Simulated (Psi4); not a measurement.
# UPBE/6-31G(d) (spherical functions, sweep point 4) run of VO2 (SMILES [O]=[V]=[O])

What is the vertical ionisation energy of VO2 at UPBE/6-31G* (spherical functions, sweep point 4)? Input form: a Python script.

The results are computed with Psi4 1.11.

4 further runs of the same task are left out: 4 set aside as unsound or not needed.

## (1) The molecule

VO2: 3 atoms, total charge 0, spin state doublet. As SMILES, `[O]=[V]=[O]`. Geometry: a GFN2-xTB relaxation, a rough one for these elements and not checked as a minimum.

Bond lengths: V1–O2 1.526 Å, V1–O3 1.526 Å. Angles: O2–V1–O3 109.9°.

## (2) A single-point energy at UPBE/6-31G(d) (spherical functions, sweep point 4)

Input file calc.py:

```python
import psi4

psi4.set_memory('1600 MB')
psi4.set_num_threads(1)
psi4.set_output_file('psi4.out', False)

m = psi4.geometry("""
0 2
V      0.00833369    -0.01086593    -1.10373234
O      2.35609163    -0.03530008     0.57016817
O     -2.36442533     0.04616601     0.53354527
units au
symmetry c1
""")

psi4.set_options({
    'basis': '6-31G*',
    'reference': 'uks',
    'puream': True,
    'scf_type': 'pk',
    'dft_radial_points': 50,
    'dft_spherical_points': 194,
    'maxiter': 150,
})

E, wfn = psi4.energy("pbe", molecule=m, return_wfn=True)
print(f'total energy {E:.8f} hartree = {E * 27.211386:.5f} eV')
for k, v in sorted(psi4.core.scalar_variables().items()):
    print(f'{k:45s} {v:18.10f}')
```

The run is started by

```console
$ python calc.py
```

psi4.out:

```text
Psi4 1.11 release

   => Loading Basis Set <=

    Name: 6-31G*
    Role: ORBITAL
    Keyword: BASIS

         ---------------------------------------------------------
                                   SCF
                              UKS Reference
                        1 Threads,   1525 MiB Core
         ---------------------------------------------------------

  ==> Geometry <==

    Molecular point group: c1
    Full point group: Cs

    Geometry (in Bohr), charge = 0, multiplicity = 2:

       Center              X                  Y                   Z               Mass
    ------------   -----------------  -----------------  -----------------  -----------------
         V           -0.004930032417    -0.638636093060    -0.000000000000    50.943957040000
         O           -2.352758829672     1.035343365798    -0.000000000000    15.994914619570
         O            2.368461030380     0.998718738494     0.000000000000    15.994914619570

  Running in c1 symmetry.

  Rotational constants: A =      1.11750  B =      0.33768  C =      0.25932 [cm^-1]
  Rotational constants: A =  33501.93479  B =  10123.44711  C =   7774.26008 [MHz]
  Nuclear repulsion =  141.180859244016830

  Charge       = 0
  Multiplicity = 2
  Electrons    = 39
  Nalpha       = 20
  Nbeta        = 19

  ==> Algorithm <==

  SCF Algorithm Type is PK.
  DIIS enabled.
  MOM disabled.
  Fractional occupation disabled.
  Guess Type is SAD.
  Energy threshold   = 1.00e-06
  Density threshold  = 1.00e-06
  Integral threshold = 1.00e-12

  ==> Primary Basis <==

  Basis Set: 6-31G*
    Blend: 6-31G*
    Number of shells: 24
    Number of basis functions: 62
    Number of Cartesian functions: 69
    Spherical Harmonics?: true
    Max angular momentum: 3

  ==> DFT Potential <==

   => LibXC <=

    Version 7.1.2

   => Composite Functional: PBE <=

    PBE GGA Exchange-Correlation Functional

    Deriv               =              1
    GGA                 =           TRUE
    Meta                =          FALSE

    Exchange Hybrid     =          FALSE
    MP2 Hybrid          =          FALSE

   => Exchange Functionals <=

    1.0000     XC_GGA_X_PBE

   => Correlation Functionals <=

    1.0000     XC_GGA_C_PBE

   => LibXC Density Thresholds  <==

    XC_GGA_C_PBE:  1.00E-12
    XC_GGA_X_PBE:  1.00E-15

   => Molecular Quadrature <=

    Radial Scheme          =       TREUTLER
    Pruning Scheme         =           NONE
    Nuclear Scheme         =       TREUTLER

    Blocking Scheme        =         OCTREE
    BS radius alpha        =              1
    Pruning alpha          =              1
    Radial Points          =             50
    Spherical Points       =            194
    Total Points           =          28584
    Total Blocks           =            285
    Max Points             =            256
    Max Functions          =             61
    Weights Tolerance      =       1.00E-15

  ==> Integral Setup <==

  Using in-core PK algorithm.
   Calculation information:
      Number of atoms:                   3
      Number of AO shells:              24
      Number of primitives:             73
      Number of atomic orbitals:        69
      Number of basis functions:        62

      Integral cutoff                 1.00e-12
      Number of threads:                 1

  Performing in-core PK
  Using 3816162 doubles for integral storage.
  We computed 43950 shell quartets total.
  Whereas there are 45150 unique shell quartets.

  ==> DiskJK: Disk-Based J/K Matrices <==

    J tasked:                  Yes
    K tasked:                   No
    wK tasked:                  No
    Memory [MiB]:             1098
    Schwarz Cutoff:          1E-12

  Cached 100.0% of DFT collocation blocks in 0.045 [GiB].

  Minimum eigenvalue in the overlap matrix is 2.4116800647E-02.
  Reciprocal condition number of the overlap matrix is 7.4423577824E-03.
    Using symmetric orthogonalization.

  ==> Pre-Iterations <==

  SCF Guess: Superposition of Atomic Densities via on-the-fly atomic UHF (no occupation information).

   -------------------------
    Irrep   Nso     Nmo
   -------------------------
     A         62      62
   -------------------------
    Total      62      62
   -------------------------

  ==> Iterations <==

                        Total Energy        Delta E     RMS |[F,P]|

   @UKS iter SAD: -1093.33605318750074   -1.09334e+03   0.00000e+00
   @UKS iter   1: -1093.65885247535311   -3.22799e-01   1.48442e-02 DIIS/ADIIS
   @UKS iter   2: -1089.62689818591980    4.03195e+00   4.89044e-02 DIIS/ADIIS
   @UKS iter   3: -1093.44853180083942   -3.82163e+00   1.66538e-02 DIIS/ADIIS
   @UKS iter   4: -1093.74615085939263   -2.97619e-01   1.47812e-02 DIIS/ADIIS
   @UKS iter   5: -1094.00401852771097   -2.57868e-01   4.02962e-03 DIIS/ADIIS
   @UKS iter   6: -1094.02181485987057   -1.77963e-02   1.83510e-03 DIIS/ADIIS
   @UKS iter   7: -1094.02598771273324   -4.17285e-03   4.36106e-04 DIIS/ADIIS
   @UKS iter   8: -1094.02611803064519   -1.30318e-04   2.99307e-04 DIIS/ADIIS
   @UKS iter   9: -1094.02624247308404   -1.24442e-04   1.02457e-04 DIIS/ADIIS
   @UKS iter  10: -1094.02625879079869   -1.63177e-05   9.62402e-06 DIIS
   @UKS iter  11: -1094.02625907150809   -2.80709e-07   2.31693e-06 DIIS
   @UKS iter  12: -1094.02625910797087   -3.64628e-08   1.30461e-06 DIIS
   @UKS iter  13: -1094.02625911848827   -1.05174e-08   2.49817e-07 DIIS
  Energy and wave function converged.

  ==> Post-Iterations <==

   Electrons on quadrature grid:
      Nalpha   =   19.9998826151 ; deviation = -1.174e-04
      Nbeta    =   18.9998764632 ; deviation = -1.235e-04
      Ntotal   =   38.9997590783 ; deviation = -2.409e-04

   @Spin Contamination Metric:   6.793996358E-03
   @S^2 Expected:                7.500000000E-01
   @S^2 Observed:                7.567939964E-01
   @S   Expected:                5.000000000E-01
   @S   Observed:                5.000000000E-01

    Orbital Energies [Eh]
    ---------------------

    Alpha Occupied:

       1A   -195.686792     2A    -21.870053     3A    -18.772564
       4A    -18.772536     5A    -18.450093     6A    -18.449123
       7A    -18.443408     8A     -2.533122     9A     -1.624735
      10A     -1.620479    11A     -1.599807    12A     -0.815060
      13A     -0.800347    14A     -0.353902    15A     -0.342361
      16A     -0.327327    17A     -0.310875    18A     -0.297928
      19A     -0.245530    20A     -0.165717

    Alpha Virtual:

      21A     -0.142140    22A     -0.132846    23A     -0.070918
      24A     -0.011076    25A     -0.008805    26A      0.001082
      27A      0.030712    28A      0.040760    29A      0.095971
      30A      0.135197    31A      0.254504    32A      0.273595
      33A      0.829431    34A      0.833532    35A      0.857623
      36A      0.860363    37A      0.882468    38A      0.977409
      39A      1.013872    40A      1.025875    41A      1.034223
      42A      1.099012    43A      1.195627    44A      1.288768
      45A      1.395211    46A      1.554655    47A      1.565759
      48A      1.592451    49A      1.659896    50A      1.708512
      51A      1.720662    52A      1.790713    53A      1.842037
      54A      1.960840    55A      1.985834    56A      2.161726
      57A      2.272165    58A      2.274207    59A      2.515127
      60A      2.648597    61A      2.694577    62A      2.781733

    Beta Occupied:

       1A   -195.686138     2A    -21.863728     3A    -18.773715
       4A    -18.773687     5A    -18.446678     6A    -18.441336
       7A    -18.439675     8A     -2.513879     9A     -1.608536
      10A     -1.605149    11A     -1.573550    12A     -0.816322
      13A     -0.801279    14A     -0.350221    15A     -0.337935
      16A     -0.324430    17A     -0.308779    18A     -0.291097
      19A     -0.246457

    Beta Virtual:

      20A     -0.124540    21A     -0.122709    22A     -0.109843
      23A     -0.061710    24A      0.000456    25A      0.011617
      26A      0.022649    27A      0.042058    28A      0.049158
      29A      0.118041    30A      0.166857    31A      0.268583
      32A      0.289088    33A      0.835427    34A      0.835597
      35A      0.862295    36A      0.874778    37A      0.893451
      38A      0.976965    39A      1.039367    40A      1.039883
      41A      1.052354    42A      1.111600    43A      1.205266
      44A      1.294932    45A      1.402962    46A      1.558389
      47A      1.570832    48A      1.596264    49A      1.666974
      50A      1.720141    51A      1.725945    52A      1.793154
      53A      1.846612    54A      1.971970    55A      1.992343
      56A      2.174571    57A      2.295566    58A      2.301106
      59A      2.542705    60A      2.655415    61A      2.705304
      62A      2.788314

    Final Occupation by Irrep:
              A
    DOCC [    19 ]
    SOCC [     1 ]
    NA   [    20 ]
    NB   [    19 ]

  @UKS Final Energy: -1094.02625911848827

   => Energetics <=

    Nuclear Repulsion Energy =            141.1808592440168297
    One-Electron Energy =               -1783.8548120653267688
    Two-Electron Energy =                 610.7468764783449160
    DFT Exchange-Correlation Energy =     -62.0991827755233317
    Empirical Dispersion Energy =           0.0000000000000000
    VV10 Nonlocal Energy =                  0.0000000000000000
    Total Energy =                      -1094.0262591184882695

  UHF NO Occupations:
  HONO-2 :   18  A 1.9992454
  HONO-1 :   19  A 1.9986003
  HONO-0 :   20  A 1.0000000
  LUNO+0 :   21  A 0.0013997
  LUNO+1 :   22  A 0.0007546
  LUNO+2 :   23  A 0.0006297
  LUNO+3 :   24  A 0.0002818

Computation Completed

Properties will be evaluated at   0.000000,   0.000000,   0.000000 [a0]

Properties computed using the SCF density matrix

 Multipole Moments:

 ------------------------------------------------------------------------------------
     Multipole            Electronic (a.u.)      Nuclear  (a.u.)        Total (a.u.)
 ------------------------------------------------------------------------------------

 L = 1.  Multiply by 2.5417464519 to convert [e a0] to [Debye]
 Dipole X            :         -0.0230672            0.0122269           -0.0108403
 Dipole Y            :         -2.9988276            1.5838667           -1.4149609
 Dipole Z            :         -0.0000000            0.0000000           -0.0000000
 Magnitude           :                                                    1.4150024

 ------------------------------------------------------------------------------------

	total time  =          5 seconds =       0.08 minutes
```

Standard output:

```text
total energy -1094.02625912 hartree = -29769.97083 eV
CURRENT ENERGY                                  -1094.0262591185
CURRENT REFERENCE ENERGY                        -1094.0262591185
DD SOLVATION ENERGY                                 0.0000000000
DFT FUNCTIONAL TOTAL ENERGY                     -1094.0262591185
DFT TOTAL ENERGY                                -1094.0262591185
DFT VV10 ENERGY                                     0.0000000000
DFT XC ENERGY                                     -62.0991827755
GRID ELECTRONS ALPHA                               19.9998826151
GRID ELECTRONS BETA                                18.9998764632
GRID ELECTRONS TOTAL                               38.9997590783
NUCLEAR REPULSION ENERGY                          141.1808592440
ONE-ELECTRON ENERGY                             -1783.8548120653
PCM POLARIZATION ENERGY                             0.0000000000
PE ENERGY                                           0.0000000000
SCF ITERATION ENERGY                            -1094.0262591185
SCF ITERATIONS                                     13.0000000000
SCF TOTAL ENERGY                                -1094.0262591185
TWO-ELECTRON ENERGY                               610.7468764783
XC GRID RADIAL POINTS                              50.0000000000
XC GRID SPHERICAL POINTS                          194.0000000000
XC GRID TOTAL POINTS                            28584.0000000000
```

Wall time 6.3 s (1 thread of Intel Xeon Platinum 8259CL at 2.50GHz (Skylake/Cascade Lake), shared host); peak memory 0.29 GiB.

[end of part 1 of 2]
